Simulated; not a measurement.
# HfTi3Ni4: band edges up the ladder, part 2 of 3

Aim: the gap, band edges and levels at named points of HfTi3Ni4.

DFT PBEsol, scalar-relativistic, plane waves, PAW. The steps go on from the part before.

**4. The relaxation**

Input file input.yaml:

```yaml
crystal:
  lattice:
    - [0.8748915188, 3.9992049729, -4.7170202606]
    - [0.8748915188, -3.9992049729, -4.7170202606]
    - [-5.077577875, 0.0, -4.4554752466]
  atoms:
    - { symbol: Hf, position: [0.8708854446, 0.1208854446, 0.3045494983] }
    - { symbol: Ti, position: [0.3573120761, 0.6073120761, 0.3113656462] }
    - { symbol: Hf, position: [0.6132711797, 0.8632711797, 0.8121408354] }
    - { symbol: Ti, position: [0.1149434094, 0.3649434094, 0.8024316064] }
    - { symbol: Ti, position: [0.8817405316, 0.6483472906, 0.1909181002] }
    - { symbol: Ti, position: [0.3983472906, 0.1317405316, 0.1909181002] }
    - { symbol: Ti, position: [0.6304872916, 0.3978213099, 0.6914930367] }
    - { symbol: Ti, position: [0.1478213099, 0.8804872916, 0.6914930367] }
    - { symbol: Ni, position: [0.68802796, 0.4421044119, 0.0342810808] }
    - { symbol: Ni, position: [0.1921044119, 0.93802796, 0.0342810808] }
    - { symbol: Ni, position: [0.4374821137, 0.195341858, 0.5332052453] }
    - { symbol: Ni, position: [0.945341858, 0.6874821137, 0.5332052453] }
    - { symbol: Ni, position: [0.0569565405, 0.3069565405, 0.4723239136] }
    - { symbol: Ni, position: [0.5550844605, 0.8050844605, 0.4618892046] }
    - { symbol: Ni, position: [0.8197565093, 0.0697565093, 0.9500475957] }
    - { symbol: Ni, position: [0.2904376127, 0.5404376127, 0.9854567737] }
basis:
  ecutwfc: 420
kpoints:
  mp_grid: { grid: [6, 6, 6] }
hamiltonian:
  xc: pbesol
scf:
  occupations: { method: gaussian, width: 0.1 }
output:
  forces: true
  stress: true
  eigenvalues: true
  write_density: true
  write_potential: true
  elf: true
  volumetric_format: npy
relax:
  adjacent_minimum: "off"
  f_tol: 0.005
  max_steps: 80
  cell: { stress_tol: 0.05 }
```

Command:

```console
dft run input.yaml --threads 4 --pin off --max-ram 10240MiB --backend cpu --events-out ev --progress --plain --runs-dir out
```

The log of the run:

```text
Warning: RAYON_NUM_THREADS=4 ignored (pool sized by the plan → 4); use --threads N
Engine: dft, aarch64-unknown-linux-gnu
Pseudopotentials: kind: paw
Pseudopotential: Hf, paw, valence charge 26, recommended cutoff 420 eV (normal), Hf.paw
Pseudopotential: Ti, paw, valence charge 12, recommended cutoff 420 eV (normal), Ti.paw
Pseudopotential: Ni, paw, valence charge 18, recommended cutoff 420 eV (normal), Ni.paw
Functional definition: PBEsol
  exchange = pbesol_x
  correlation = pbesol_c
Crystal: 16 atoms, lattice volume = 222.748 Å³
Basis set: ecut = 420 eV, 4355 PW (Γ), exchange–correlation on 90×90×96 points (8 copies of the dense FFT grid, shifted against one another)
Bands: 161, of which v1, the nominal top of the filled ones, is band 134 counted from 1 (133 counted from 0)
Symmetry: 2 space group operations
Space group: Cm (ITA 8), of the structure as read, at distance tolerance 6.1e-5 Å
k-points: 68 of 216 (time reversal used)
Non-local potential: Hf, projectors of the file, l = 0: 3, l = 1: 2, l = 2: 2, l = 3: 3
Non-local potential: Ti, projectors of the file, l = 0: 3, l = 1: 2, l = 2: 3, l = 3: 1
Non-local potential: Ni, projectors of the file, l = 0: 3, l = 1: 2, l = 2: 3, l = 3: 1
PAW form: soft (Blöchl's): semilocal exchange-correlation on the pseudo side does not see the compensation charge
PAW frozen core: Hf, regenerated for the run's functional, and the local potential with it (the file was generated under x = pbe(κ = 0.804, μ = 0.2195149727645171), c = pbe(β = 0.06672455060314922))
PAW frozen core: Ti, regenerated for the run's functional, and the local potential with it (the file was generated under x = pbe(κ = 0.804, μ = 0.2195149727645171), c = pbe(β = 0.06672455060314922))
PAW frozen core: Ni, regenerated for the run's functional, and the local potential with it (the file was generated under x = pbe(κ = 0.804, μ = 0.2195149727645171), c = pbe(β = 0.06672455060314922))
PAW one-centre angular grid: Hf, 590 points (default); XC on 64 Gauss nodes
PAW one-centre angular grid: Ti, 590 points (default); XC on 64 Gauss nodes
PAW one-centre angular grid: Ni, 590 points (default); XC on 64 Gauss nodes
Initial density: superposition of atomic densities (neutral atoms: chi_scale 0, normalization atom), corrected by the library's trained network
Initial wavefunctions: pseudopotential atomic-orbital guess
Functional: x = pbesol(κ = 0.804, μ = 0.12345679012345678), c = pbesol(β = 0.046)
SCF iter   1: F=—  HF=-92486.109553 eV  |F-HF|=—  |Δ(HF+E_count)|=         —  Δρ=2.47e-2  dr2=8.32e-1  ethr=1.77e-3  ⟨swp⟩=4.8  Hψ=32499  notcnv=0
preconditioner: auto → Kerker (q_TF=auto, 2.814 Å⁻¹)  [metal: Δε(μ)=0.008 eV  Ē_g=13.059 eV  σ=0.100 eV  W_gap=0.04  n_scr=84 (ndim 8)  ℏωp=34.1 eV  f_vac=0.000  D(μ)=10.58/eV (n_scr^D=88)]
SCF iter   2: F=—  HF=-92486.005006 eV  |F-HF|=—  |Δ(HF+E_count)|=   1.05e-1  Δρ=5.26e-3  dr2=4.86e-2  ethr=3.10e-4  ⟨swp⟩=2.4  Hψ=18178  notcnv=0  defer=1132
SCF iter   3: F=—  HF=-92485.996755 eV  |F-HF|=—  |Δ(HF+E_count)|=   8.25e-3  Δρ=1.95e-3  dr2=9.09e-3  ethr=1.81e-5  ⟨swp⟩=2.0  Hψ=14319  notcnv=0  defer=1132
SCF iter   4: F=—  HF=-92485.995150 eV  |F-HF|=—  |Δ(HF+E_count)|=   1.61e-3  Δρ=5.37e-4  dr2=9.42e-4  ethr=3.39e-6  ⟨swp⟩=2.0  Hψ=17110  notcnv=0  defer=1132
SCF iter   5: F=—  HF=-92485.994926 eV  |F-HF|=—  |Δ(HF+E_count)|=   2.23e-4  Δρ=3.98e-4  dr2=4.60e-4  ethr=3.52e-7  ⟨swp⟩=2.1  Hψ=17600  notcnv=0  defer=1132
SCF iter   6: F=—  HF=-92485.994774 eV  |F-HF|=—  |Δ(HF+E_count)|=   1.52e-4  Δρ=8.71e-5  dr2=2.94e-5  ethr=1.72e-7  ⟨swp⟩=2.0  Hψ=16759  notcnv=0  defer=1132
SCF iter   7: F=—  HF=-92485.994572 eV  |F-HF|=—  |Δ(HF+E_count)|=   2.02e-4  Δρ=4.26e-5  dr2=3.11e-6  ethr=1.10e-8  ⟨swp⟩=2.0  Hψ=14527  notcnv=0  defer=1132
SCF iter   8: F=—  HF=-92485.994572 eV  |F-HF|=—  |Δ(HF+E_count)|=   1.41e-7  Δρ=1.95e-5  dr2=6.52e-7  ethr=1.16e-9  ⟨swp⟩=2.0  Hψ=13823  notcnv=0  defer=1132
SCF iter   9: F=-92485.994572 eV  HF=-92485.994572 eV  |F-HF|=1.95e-8  |Δ(HF+E_count)|=   6.57e-8  Δρ=4.33e-6  dr2=3.71e-8  ethr=3.73e-11  ⟨swp⟩=12.6  Hψ=84398  notcnv=0
SCF 1 converged in 9 iterations: F = -92485.994572 eV  dr2 = 3.71e-8
relax step   1: F+E_penalty+E_count = -92485.99457165 eV  Δ(F+E_penalty+E_count) = +0.000e0 eV  max|allowed force component| = 2.063e-2 eV/Å  Δτ_max = 0.0000 Å  P = +0.105 GPa  Ω = 222.748 Å³  (9 SCF iters, dr2 threshold 1.00e-7 eV, accepted)
[... 13 lines left out ...]
relax step   2: F+E_penalty+E_count = -92485.99502028 eV  Δ(F+E_penalty+E_count) = -4.486e-4 eV  max|allowed force component| = 1.728e-2 eV/Å  Δτ_max = 0.0036 Å  P = -0.067 GPa  Ω = 223.043 Å³  energy of the carried Pulay correction = -7.823e-5 eV  (6 SCF iters, dr2 threshold 1.49e-7 eV, accepted)
[... 11 lines left out ...]
relax step   3: F+E_penalty+E_count = -92485.99519609 eV  Δ(F+E_penalty+E_count) = -1.758e-4 eV  max|allowed force component| = 7.524e-3 eV/Å  Δτ_max = 0.0012 Å  P = -0.031 GPa  Ω = 222.994 Å³  energy of the carried Pulay correction = -6.503e-5 eV  (6 SCF iters, dr2 threshold 7.04e-8 eV, accepted)
[... 12 lines left out ...]
relax step   4: F+E_penalty+E_count = -92485.99529165 eV  Δ(F+E_penalty+E_count) = -9.556e-5 eV  max|allowed force component| = 3.972e-3 eV/Å  Δτ_max = 0.0024 Å  P = -0.000 GPa  Ω = 222.959 Å³  energy of the carried Pulay correction = -5.572e-5 eV  (7 SCF iters, dr2 threshold 1.69e-8 eV, accepted)
[... 16 lines left out ...]
relax step   5: F+E_penalty+E_count = -92485.99532980 eV  Δ(F+E_penalty+E_count) = -3.815e-5 eV  max|allowed force component| = 3.955e-3 eV/Å  Δτ_max = 0.0000 Å  P = +0.000 GPa  Ω = 222.959 Å³  stress off target by 2.52e-2 GPa  SCF on the basis re-selected at this cell (its energy is not comparable with the rows above)  (8 SCF iters)
basis re-selected at this cell: Δ(F+E_penalty+E_count) = -3.815e-5 eV, ΔP = +0.000 GPa vs the last step (what re-selecting the basis moved, of the pressure what is left beyond the Pulay correction that the steps carried, after the strain that the cell walked since its last selection, with what the two solves' SCF thresholds leave and, on support functions, any second-order correction that the steps lacked; it is no measure of the basis error at this ecutwfc). This SCF's stress stands 2.52e-2 GPa from its target on what of the cell is left free (relax.cell.stress_tol is 5.00e-2 GPa) and its largest allowed force component is 3.96e-3 eV/Å (relax.f_tol is 5.00e-3 eV/Å): within both
SCF converged after 8 iterations
Free energy (F): -92485.995330 eV
Harris-Foulkes:  -92485.995330 eV  (|F-HF|=1.46e-11)
Internal energy: -92485.941019 eV  (E = F + TS)
E sigma→0 (E₀):  -92485.968175 eV
Entropy (-TS):   -0.054310 eV (-3.394 meV/atom)
Fermi energy:    17.396649 eV
--- Per-component energies (eV) ---
  E_band       = -3152.888679
  E_kinetic    = 4764.694034
  E_local      = -46302.606729  (includes V_loc(G=0)·N_el)
  E_nonlocal   = 2638.666346
  E_hartree    = 20120.811511
  E_xc         = -1864.489937
  E_vxc        = -2152.710980  (∫ρ·V_xc dr)
  E_paw        = -32490.767599  (= ΣΔE_a)
  E_vpaw       = -2342.558974  (= ΣTr[D̂ρ^β])
  E_aug_tail   = 0.004519  (compensation charges beyond the density's cutoff)
  E_ewald      = -39357.169964
  E_core_change = 4.916800  (= ΣΔE_core)
  E_smearing   = -0.054310  (= −TS)
  E_closure    = 0.000000  (closes the sum)
  Σ components = -92485.995330   (vs F -92485.995330, Δ=0.00e0)
--- Forces (eV/Å), atoms counted from 1 ---
  atom   1  Hf    -0.00238771    -0.00000000    -0.00004218
  atom   2  Ti    -0.00296074    -0.00000000     0.00247083
  atom   3  Hf     0.00210662    -0.00000000     0.00163848
  atom   4  Ti     0.00383118    -0.00000000     0.00088082
  atom   5  Ti    -0.00023344     0.00111778    -0.00108417
  atom   6  Ti    -0.00023344    -0.00111778    -0.00108417
  atom   7  Ti    -0.00094433    -0.00122525    -0.00190918
  atom   8  Ti    -0.00094433     0.00122525    -0.00190918
  atom   9  Ni     0.00115327    -0.00021105    -0.00194279
  atom  10  Ni     0.00115327     0.00021105    -0.00194279
  atom  11  Ni     0.00176504    -0.00028818    -0.00221897
  atom  12  Ni     0.00176504     0.00028818    -0.00221897
  atom  13  Ni    -0.00095656     0.00000000     0.00074843
  atom  14  Ni     0.00016983     0.00000000     0.00395517
  atom  15  Ni    -0.00316357     0.00000000     0.00299783
  atom  16  Ni    -0.00012005     0.00000000     0.00166074
  max |Σ_I F_I| component: 9.08e-8 eV/Å
--- Stress (GPa, compression-positive) ---
       -0.013171       0.000000      -0.020870
        0.000000       0.002346       0.000000
       -0.020870       0.000000       0.010948
  P = ⅓ Tr σ = 0.0000 GPa (0.000 kbar)
--- Band table (eV; the first three rows and the last of 68) ---
  k-point 0: bands = ["-85.9410", "-85.9176", "-85.9005", "-85.9002", "-85.8977", "-85.8972", "-85.8538", "-85.8469", "-46.5492", "-46.5218", "-46.5216", "-46.5121", "-46.5004", "-46.4787", "-46.4771", "-46.4549", "-46.4417", "-46.4416", "-46.4350", "-46.4266", "-46.4146", "-46.4061", "-46.4024", "-46.3993", "-46.3981", "-46.3889", "-46.3866", "-46.3861", "-46.3826", "-46.3761", "-46.3274", "-46.3182", "-44.2100", "-44.1817", "-39.3836", "-39.3672", "-39.3579", "-39.3489", "-39.3257", "-39.3057", "-15.9099", "-15.8416", "-15.7997", "-15.7918", "-15.7795", "-15.7755", "-15.7676", "-15.7460", "-15.7410", "-15.7305", "-15.7236", "-15.6934", "-15.6458", "-15.6321", "-15.6297", "-15.6164", "-15.5978", "-15.5880", "-13.1369", "-12.9582", "-12.9287", "-12.9213", "-12.8796", "-12.8073", "5.8005", "5.8122", "5.8141", "5.8308", "5.8362", "5.8378", "5.8418", "5.8423", "5.8448", "5.8476", "5.8523", "5.8620", "5.8629", "5.8675", "9.4670", "13.0022", "13.0969", "13.1519", "13.1690", "13.1833", "13.1974", "13.4022", "13.5154", "13.6111", "13.6923", "13.7015", "13.7585", "13.7651", "13.8000", "14.1074", "14.1199", "14.1947", "14.3441", "14.4231", "14.6225", "14.6494", "14.6738", "14.7107", "14.7328", "14.8302", "14.8304", "14.8412", "14.8431", "14.9378", "15.1569", "15.1767", "15.2095", "15.2523", "15.2666", "15.2854", "15.3762", "15.3763", "15.4313", "15.5806", "15.5989", "15.6018", "15.6140", "15.6485", "15.7124", "15.7789", "15.9885", "16.0605", "16.1376", "16.2180", "16.2209", "16.2427", "16.2937", "16.6882", "16.9975", "17.2378", "17.6848", "17.8821", "18.0210", "18.0707", "18.1269", "18.1305", "18.1840", "18.2163", "18.5461", "18.6645", "18.7256", "18.7615", "18.8532", "18.9236", "19.0735", "19.0925", "19.1547", "19.1691", "19.4663", "19.4809", "19.7395", "19.8055", "19.8071", "20.0085", "20.0702", "20.1433", "20.3123"]
[... 3 lines left out ...]
--- Relaxed structure (4 steps of the walk, 4 accepted, 1 SCFs on fresh bases) ---
  F+E_penalty+E_count = -92485.99532980 eV   max|allowed force component| = 3.955e-3 eV/Å   (the final SCF, on the basis selected at the relaxed cell)
  cell:  # Å, volume = 222.9586 Å³
    - [0.8809026688614457, 3.990893814661728, -4.721485161929581]
    - [0.8809026688614457, -3.990893814661728, -4.721485161929581]
    - [-5.085121278476282, -3.2275289390678664e-18, -4.454621070604147]
  atoms:
    - { symbol: Hf, position: [0.8706016281367915, 0.12060162813679154, 0.30486064409782515] }
    - { symbol: Ti, position: [0.3571625926517191, 0.6071625926517192, 0.31167746694667187] }
    - { symbol: Hf, position: [0.6130194736802492, 0.8630194736802492, 0.8124935584486745] }
    - { symbol: Ti, position: [0.11471361098520894, 0.36471361098520894, 0.8029856128152317] }
    - { symbol: Ti, position: [0.8822332357946254, 0.6483358160014399, 0.19070035998374257] }
    - { symbol: Ti, position: [0.39833581600143975, 0.1322332357946253, 0.19070035998374255] }
    - { symbol: Ti, position: [0.6302501930467822, 0.39837842614930713, 0.6912164373092156] }
    - { symbol: Ti, position: [0.14837842614930719, 0.8802501930467821, 0.6912164373092156] }
    - { symbol: Ni, position: [0.6880155581663092, 0.44204850675224483, 0.03434416535839255] }
    - { symbol: Ni, position: [0.19204850675224472, 0.9380155581663091, 0.03434416535839252] }
    - { symbol: Ni, position: [0.43728578483856984, 0.19539191327470146, 0.533522084528227] }
    - { symbol: Ni, position: [0.9453919132747014, 0.6872857848385698, 0.533522084528227] }
    - { symbol: Ni, position: [0.05662205297986961, 0.30662205297986955, 0.4726969823705189] }
    - { symbol: Ni, position: [0.5553715410135331, 0.8053715410135331, 0.46130311308004057] }
    - { symbol: Ni, position: [0.8199746875390785, 0.06997468753907865, 0.949025144706348] }
    - { symbol: Ni, position: [0.2905949790895721, 0.5405949790895721, 0.9853913830755323] }
```

Wall time 7.9 min (4 threads of Arm Neoverse V2, shared host); peak memory 2.2 GiB.

The steps of the relaxation:

| step | E - E(step 1) (eV/cell) | largest force component (eV/Å) | pressure (GPa) | volume (Å³) |
| --- | --- | --- | --- | --- |
| 1 | 0.0000 | 0.0206 | 0.10 | 222.75 |
| 2 | -0.0004 | 0.0173 | -0.07 | 223.04 |
| 3 | -0.0006 | 0.0075 | -0.03 | 222.99 |
| 4 | -0.0007 | 0.0040 | 0.00 | 222.96 |
| 5 | -0.0008 | 0.0040 | 0.00 | 222.96 |

Step 1 is the start. Step 5 repeats the geometry before it on a plane-wave basis chosen anew for that cell, so its energy need not be comparable with the rows above.

Lengths and angles in the start's conventional setting:

|  | before | after | change |
| --- | --- | --- | --- |
| a (Å) | 9.595 | 9.606 | +0.1 % |
| b (Å) | 7.998 | 7.982 | -0.2 % |
| c (Å) | 6.755 | 6.760 | +0.1 % |
| β (°) | 120.76 | 120.65 | -0.1 % |
| volume (Å³/atom) | 13.92 | 13.93 | +0.1 % |
| shortest distance (Å) | 2.475 | 2.476 | 0.0 % |
| space group (0.01 Å) | Cm | Cm | same |

Forces and stress were held to the start's 2 operations: a distortion of lower symmetry was not tested.

The maps below are laid out on this run's own conventional cell (a, b, c = 9.606, 7.982, 6.760 Å).

Density in a lattice plane of the grid's cell (edges 9.61 and 6.76 Å, at 0.375 of the third edge), which holds Hf and Ti and Ni.

Ten even steps from ' ' (0.13 e/Å³) to '@' (54.09 e/Å³):
```
  ::--                  ..%%--                  
            ....          ..        --==..      
          ......                  ::++--        
                                  ....          
                                                
                                                
              --%%..                  ..**..    
              ++--                    ++==      
....                    ----..                  
....                  --**::                    
                      ....                      
                                                
      ..                                        
  ..@@--                  ::==                  
```
Columns run along the first of these edges and rows up along the second, over one cell in 24 and 14 even steps from the bottom left corner. Atoms in the plane (fractional): Hf at (0.50, 0.30), Ti at (0.02, 0.31), Hf at (0.76, 0.81), Ti at (0.26, 0.80), Ni at (0.32, 0.47), Ni at (0.82, 0.46), Ni at (0.56, 0.95), Ni at (0.08, 0.99).

ELF in the same plane.

Ten even steps from ' ' (0.03) to '@' (0.85):
```
::==++::::::::++==..--::==##++::::::++%%##::..::
::::::--::++++==**..::::----::--::##@@@@@@::::::
::--==::--**  ++++..--....::--..++@@@@@@##..----
==++--  ==##**==..--------==::..**@@%%++..----==
====::    ....::::::..::====..  ..::..::--::::--
==--....::----::----..::==::......----::::::..::
::    ..----::++##==::--..    ..--==::==##==::--
--++++..::::--**++::::::++##**..::::--****::::::
++::##::::::::::::--::%%@@@@%%::::::::--::::::++
  ==**..--::::::--..**@@@@@@**..--::..::--::::##
**==..------====::..##@@@@++..--==--======  --**
..::::......====..  ::--..::--::::--====::    ..
--::----::..==--......----::::::..--==::....::--
::==%%++::::--    ..==--::==++--..--..  ....::==
```
Columns run along the first of these edges and rows up along the second, over one cell in 24 and 14 even steps from the bottom left corner. Atoms in the plane (fractional): Hf at (0.50, 0.30), Ti at (0.02, 0.31), Hf at (0.76, 0.81), Ti at (0.26, 0.80), Ni at (0.32, 0.47), Ni at (0.82, 0.46), Ni at (0.56, 0.95), Ni at (0.08, 0.99).

Both are smooth fields of the valence electrons: close to the nuclei they are not physical.

Outside the cores ELF peaks at 0.55 beside Ni, off the lines to its neighbours, 1.4 Å from Ni; 0.47 between the atoms, 1.4 Å from Ni.

(Continued in part 3 of 3.)
